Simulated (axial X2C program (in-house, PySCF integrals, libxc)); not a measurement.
# All-electron X2C curves of PdP

What are the state, bond length, wavenumber and bond energy of PdP, and what does spin–orbit coupling change?

Method: all-electron X2C, Pd dyall-cv3z, P dyall-v3z; program: an in-house X2C program for linear molecules on PySCF integrals.

All values are calculated.

## (1) Input

task.json reads:

```json
{"zs": [46, 15], "q": 0, "bas": ["dyall-cv3z", "dyall-v3z"], "levels": ["PBE0", "HF", "BP86"], "cc": true, "r0": 2.19, "thr": -2.0, "nmax": 90, "npts": 10, "nst": 2, "ntry": 6}
```

Keys: zs atomic numbers; q charge; bas basis sets; levels methods (HF also brings MP2); cc coupled cluster on or off; r0 starting distance in Å; thr threshold in hartree for freezing inner shells (an s shell follows its p shell); nmax most natural virtual spinors; npts points asked for on the curve; nst determinants followed; ntry starts of the search.

Started as:

```sh
python so2c.py task.json out
```

Spin-free means the one-electron spin-free X2C Hamiltonian; two-component (2c) means X2C with spin–orbit coupling and atomic mean-field two-electron Coulomb and Gaunt terms. Basis: Pd dyall-cv3z contracted to [12s12p8d5f3g], P dyall-v3z contracted to [8s7p2d1f]; Gaussian nuclei, density fitting. Masses: Pd 105.903 u, P 30.974 u.

Notation: σ, π±, δ± give the projection m of an orbital's angular momentum (0, ±1, ±2), α and β its spin, Λ and M_S the sums; ω is the projection of a spinor's total angular momentum and Ω the sum. Logs are in hartree.

The results follow Hamiltonian by Hamiltonian and level by level.

## (2) State search with PBE0

Determinants are compared with PBE0 at 2.190 Å.

Spin-free determinants:

```tsv
ΔE (eV)	state	open shells
0.00	M_S = 3/2, Λ = 0	beyond closed shells: σα, π+α, π-α
0.25	M_S = 1/2, Λ = 0	beyond closed shells: σβ, π+α, π-α
0.51	M_S = 1/2, Λ = 1	beyond closed shells: π+α
0.95	M_S = 1/2, Λ = 0	beyond closed shells: σα, π+β, π-α
0.95	M_S = 1/2, Λ = 2	beyond closed shells: σα, π+α, π+β
1.38	M_S = 3/2, Λ = 2	beyond closed shells: π+α, π-α, δ+α, δ+β, δ-α
1.44	M_S = 1/2, Λ = 2	beyond closed shells: π+α, π-α, δ+α, δ+β, δ-β
```

Two-component determinants:

```json
{"ΔE (eV)": "0.00", "state": "Ω = 3/2", "open shells": "excess of +ω over −ω: ω = 3/2"}
{"ΔE (eV)": "0.25", "state": "Ω = 1/2", "open shells": "excess of +ω over −ω: 2 × ω = -1/2, ω = 3/2"}
{"ΔE (eV)": "0.45", "state": "Ω = 1/2", "open shells": "excess of +ω over −ω: ω = 1/2"}
{"ΔE (eV)": "0.95", "state": "Ω = 5/2", "open shells": "excess of +ω over −ω: 2 × ω = 1/2, ω = 3/2"}
{"ΔE (eV)": "1.02", "state": "Ω = 1/2", "open shells": "excess of +ω over −ω: ω = 1/2"}
{"ΔE (eV)": "1.22", "state": "Ω = 7/2", "open shells": "excess of +ω over −ω: ω = -1/2, ω = 3/2, ω = 5/2"}
{"ΔE (eV)": "1.28", "state": "Ω = 3/2", "open shells": "excess of +ω over −ω: ω = 1/2, ω = -3/2, ω = 5/2"}
```

## (3) PBE0, spin-free

State followed: M_S = 3/2, Λ = 0 (beyond closed shells: σα, π+α, π-α). The scan is laid around 2.154 Å, a first estimate of the minimum, and this SCF restarts from the orbitals of the search.

Output at 2.154 Å:

```text
spin-free X2C-1e  PBE0
basis functions 196  fitting functions 964  grid points 5079
iter        total energy     max residual
   1      -5383.929990415     2.16e+01
   2      -5385.321799122     1.60e+01
   3      -5386.354538011     1.07e+01
   4      -5386.840886493     1.92e+00
   5      -5386.975951898     1.71e+00
   6      -5387.002585940     6.49e-01
   7      -5387.056305460     4.30e-01
   8      -5387.059267302     2.48e-01
   9      -5387.061144745     9.40e-02
  10      -5387.062000153     4.91e-02
  11      -5387.062666082     6.12e-02
  12      -5387.062879241     3.36e-02
  13      -5387.062950873     1.84e-02
  14      -5387.062968802     4.79e-03
  15      -5387.062973486     3.49e-03
  16      -5387.062974801     2.13e-03
  17      -5387.062975191     1.02e-03
  18      -5387.062975281     5.72e-04
  19      -5387.062975311     2.59e-04
  20      -5387.062975319     1.54e-04
  21      -5387.062975321     7.84e-05
  22      -5387.062975321     2.56e-05
  23      -5387.062975321     1.15e-05
converged
one-electron -7769.59313917  Coulomb 2381.22962460  exact exchange -41.36795487  xc functional -126.84509713  nuclear repulsion 169.51359124
```

Along the bond, energies from the lowest point:

| R (Å) | E (eV) | μ (D) | HOMO (eV) | LUMO (eV) | iterations |
| --- | --- | --- | --- | --- | --- |
| 1.960 | 0.3117 | -2.41 | -5.94 | -3.50 | 42 |
| 2.025 | 0.1168 | -2.44 | -5.99 | -3.49 | 37 |
| 2.089 | 0.0218 | -2.47 | -6.05 | -3.48 | 38 |
| 2.154 | 0.0000 | -2.47 | -6.11 | -3.47 | 23 |
| 2.229 | 0.0408 | -2.47 | -6.17 | -3.45 | 38 |
| 2.305 | 0.1304 | -2.47 | -6.24 | -3.43 | 40 |
| 2.402 | 0.2900 | -2.45 | -6.31 | -3.41 | 38 |

Dipoles are positive if P is the positive end.

Outer orbitals at the reference distance:

| symmetry | occupied | ε (eV) | atomic character |
| --- | --- | --- | --- |
| σα | yes | -16.52 | 67% P s, 12% Pd d, 11% Pd p |
| σβ | yes | -14.24 | 61% P s, 17% Pd d, 10% Pd p |
| σα | yes | -9.32 | 62% Pd d, 30% P p, 5% P s |
| π-α | yes | -9.06 | 76% Pd d, 21% P p |
| π+α | yes | -9.06 | 76% Pd d, 21% P p |
| π-β | yes | -8.06 | 89% Pd d, 8% P p |
| π+β | yes | -8.06 | 89% Pd d, 8% P p |
| σβ | yes | -8.03 | 58% Pd d, 27% P p, 10% P s |
| δ+α | yes | -7.80 | 100% Pd d |
| δ-α | yes | -7.80 | 100% Pd d |
| δ-β | yes | -7.36 | 100% Pd d |
| δ+β | yes | -7.36 | 100% Pd d |
| σα | yes | -6.41 | 44% P p, 30% Pd s, 24% Pd d |
| π+α | yes | -6.11 | 62% P p, 26% Pd d, 8% Pd p |
| π-α | yes | -6.11 | 62% P p, 26% Pd d, 8% Pd p |
| σβ | no | -3.47 | 38% P p, 38% Pd s, 22% Pd d |
| π+β | no | -2.38 | 67% P p, 18% Pd p, 11% Pd d |
| π-β | no | -2.38 | 67% P p, 18% Pd p, 11% Pd d |
| σα | no | -1.91 | 46% Pd s, 36% Pd p, 11% P p |

PBE0 fields in the half plane through the axis: z from -2.4 to 4.5 Å across, distance from the axis 0.15 to 2.25 Å upwards; Pd lies at z = 0 and P at z = 2.154 Å; the ELF is damped to zero where the density is low.

log10 density (e/bohr³). Ten even steps from '0' (-4.67 ) to '9' (1.76 ):
```
000112222222222222221100
001122233333333333222110
011223333333333333332211
012233444444444444433221
112334455554445554443321
112345566655555555543322
122345677765556665544322
122345789876557886554322
```

ELF. Ten even steps from '0' (0.00 ) to '9' (0.90 ):
```
000000000000012222110000
000000011111124555431000
000001111111246777753100
000001122112468999875200
000011233222478999986410
000012466533587689997520
000013687863660214998520
000013727274636790898631
```

Re = 2.145 Å, ωe = 388 cm⁻¹, ωexe = 1.88 cm⁻¹, Be = 0.1529 cm⁻¹, De = 2.17 eV, μ = -2.47 D.

## (4) HF, spin-free

The SCF at the reference distance of 2.154 Å:

```text
spin-free X2C-1e  HF
basis functions 196  fitting functions 964  grid points 5079
iter        total energy     max residual
   1      -5384.321742791     4.74e-01
   2      -5384.352134014     1.13e-02
   3      -5384.354619175     6.67e-02
   4      -5384.356721163     2.35e-02
   5      -5384.357131712     2.83e-03
   6      -5384.357268518     5.63e-03
   7      -5384.357336467     2.86e-03
   8      -5384.357461436     2.48e-03
   9      -5384.357689303     9.05e-03
  10      -5384.358036783     1.60e-02
  11      -5384.358354671     1.21e-02
  12      -5384.358636846     1.31e-03
  13      -5384.358662787     3.28e-04
  14      -5384.358668426     3.17e-04
  15      -5384.358669590     1.90e-04
  16      -5384.358669773     3.51e-05
  17      -5384.358669815     2.36e-05
  18      -5384.358669823     1.68e-05
  19      -5384.358669824     2.35e-06
converged
one-electron -7769.54816293  Coulomb 2381.32738586  exact exchange -165.65148400  xc functional 0.00000000  nuclear repulsion 169.51359124
```

No constants are quoted: the lowest point is the long end of the scan.

## (5) BP86, spin-free

The SCF at the reference distance of 2.154 Å:

```text
spin-free X2C-1e  BP86
basis functions 196  fitting functions 964  grid points 5079
iter        total energy     max residual
   1      -5388.189533740     2.01e-01
   2      -5388.193136383     1.30e-01
   3      -5388.195622543     2.55e-02
   4      -5388.195628769     1.82e-02
   5      -5388.195940134     3.87e-03
   6      -5388.195950130     1.90e-03
   7      -5388.195953069     1.38e-04
   8      -5388.195953199     3.55e-04
   9      -5388.195953348     1.53e-05
  10      -5388.195953349     5.58e-06
converged
one-electron -7768.55037945  Coulomb 2380.13563491  exact exchange 0.00000000  xc functional -169.29480005  nuclear repulsion 169.51359124
```

Re = 2.144 Å, ωe = 402 cm⁻¹, ωexe = 1.79 cm⁻¹, Be = 0.153 cm⁻¹, De = 2.66 eV, μ = -2.13 D.

## (6) Correlated methods, spin-free

Correlated methods: 15 electrons correlated (frozen shells, counted by type: Pd 4 s, 3 p, 1 d; P 2 s, 1 p), 259 virtual spinors in MP2, 90 natural virtuals in coupled cluster.

Output of the correlated part at 2.154 Å:

```text
correlated 15  virtual 259  natural virtual 90  E(MP2) -0.501047443  MP2 remainder -0.045700804
iter   CCSD correlation   residual
   1     -0.424749080   1.83e-01
   2     -0.439713581   8.49e-02
   3     -0.445354892   4.54e-02
   4     -0.446917505   2.66e-02
   5     -0.448172937   1.38e-02
   6     -0.448495347   5.18e-03
   7     -0.448537215   2.05e-03
   8     -0.448568206   8.66e-04
   9     -0.448560486   4.15e-04
  10     -0.448568247   1.65e-04
  11     -0.448565414   6.97e-05
  12     -0.448566360   3.19e-05
  13     -0.448566079   1.51e-05
  14     -0.448565837   7.12e-06
  15     -0.448565691   4.02e-06
  16     -0.448565536   2.25e-06
  17     -0.448565455   1.19e-06
  18     -0.448565418   6.12e-07
  19     -0.448565393   3.18e-07
  20     -0.448565396   1.43e-07
(T) -0.021601627  T1 0.0699  D1 0.2152  max T2 0.069
```

T1 in the output is the amplitude norm over the root of the electron number; divide by √2 for the Lee–Taylor value.

MP2: No constants are quoted: the reference changes its character somewhere along the scan, so the fit is set aside.

CCSD: No constants are quoted: the reference changes its character somewhere along the scan, so the fit is set aside.

CCSD(T): No constants are quoted: the reference changes its character somewhere along the scan, so the fit is set aside.

## (7) A higher determinant, spin-free

State: M_S = 1/2, Λ = 0 (beyond closed shells: σβ, π+α, π-α).

Output at the reference distance:

```text
spin-free X2C-1e  PBE0
basis functions 196  fitting functions 964  grid points 5079
iter        total energy     max residual
   1      -5383.889261436     2.14e+01
   2      -5385.337598852     1.60e+01
   3      -5386.563598101     8.24e+00
   4      -5386.839631041     2.04e+00
   5      -5386.955277623     8.92e-01
   6      -5386.982131232     7.10e-01
   7      -5387.048026024     5.79e-01
   8      -5387.051550241     1.78e-01
   9      -5387.052669247     9.14e-02
  10      -5387.053133849     4.54e-02
  11      -5387.053559088     4.01e-02
  12      -5387.053735022     2.34e-02
  13      -5387.053777262     1.09e-02
  14      -5387.053796348     8.45e-03
  15      -5387.053801287     3.20e-03
  16      -5387.053802507     1.83e-03
  17      -5387.053802982     1.27e-03
  18      -5387.053803063     5.05e-04
  19      -5387.053803096     1.69e-04
  20      -5387.053803102     2.06e-04
  21      -5387.053803104     1.04e-04
  22      -5387.053803104     3.00e-05
  23      -5387.053803104     1.29e-05
converged
one-electron -7769.25069237  Coulomb 2380.88212046  exact exchange -41.36367539  xc functional -126.83514705  nuclear repulsion 169.51359124
```

| R (Å) | E above the lowest PBE0 point (eV) |
| --- | --- |
| 1.960 | 0.597 |
| 2.025 | 0.387 |
| 2.089 | 0.281 |
| 2.154 | 0.250 |
| 2.229 | 0.282 |
| 2.305 | 0.365 |
| 2.402 | 0.518 |

Re = 2.155 Å, ωe = 385 cm⁻¹, ωexe = 1.9 cm⁻¹, Be = 0.1515 cm⁻¹, μ = -2.64 D. ⟨S²⟩ = 1.77 against 0.75 for a pure state, so this determinant mixes spins. Te = 0.25 eV.

## (8) The spin-free curves together

Energy (eV) of the followed determinant, spin-free, from each level's lowest point:

| R (Å) | PBE0 | HF (jumps) | MP2 (its reference jumps) | CCSD (its reference jumps) | CCSD(T) (its reference jumps) | BP86 |
| --- | --- | --- | --- | --- | --- | --- |
| 1.960 | 0.312 | 0.848 | 0.126 | 0.288 | 0.250 | 0.329 |
| 2.025 | 0.117 | 0.574 | 0.000 | 0.090 | 0.063 | 0.124 |
| 2.089 | 0.022 | 0.385 | 0.082 | 0.000 | 0.000 | 0.023 |
| 2.154 | 0.000 | 0.235 | 0.481 | 0.026 | 0.071 | 0.000 |
| 2.229 | 0.041 | 0.104 | 0.744 | 0.095 | 0.171 | 0.044 |
| 2.305 | 0.130 | 0.029 | 0.944 | 0.199 | 0.298 | 0.141 |
| 2.402 | 0.290 | 0.000 | 1.178 | 0.369 | 0.493 | 0.315 |

(Part 1 of 2 ends here.)

Timing: 13 timed runs behind this (inputs of 2 atoms) took 6.2 to 79 s of wall time each (median 16 s), on one thread of Arm Neoverse V1. The hosts were shared, so the times are rough.
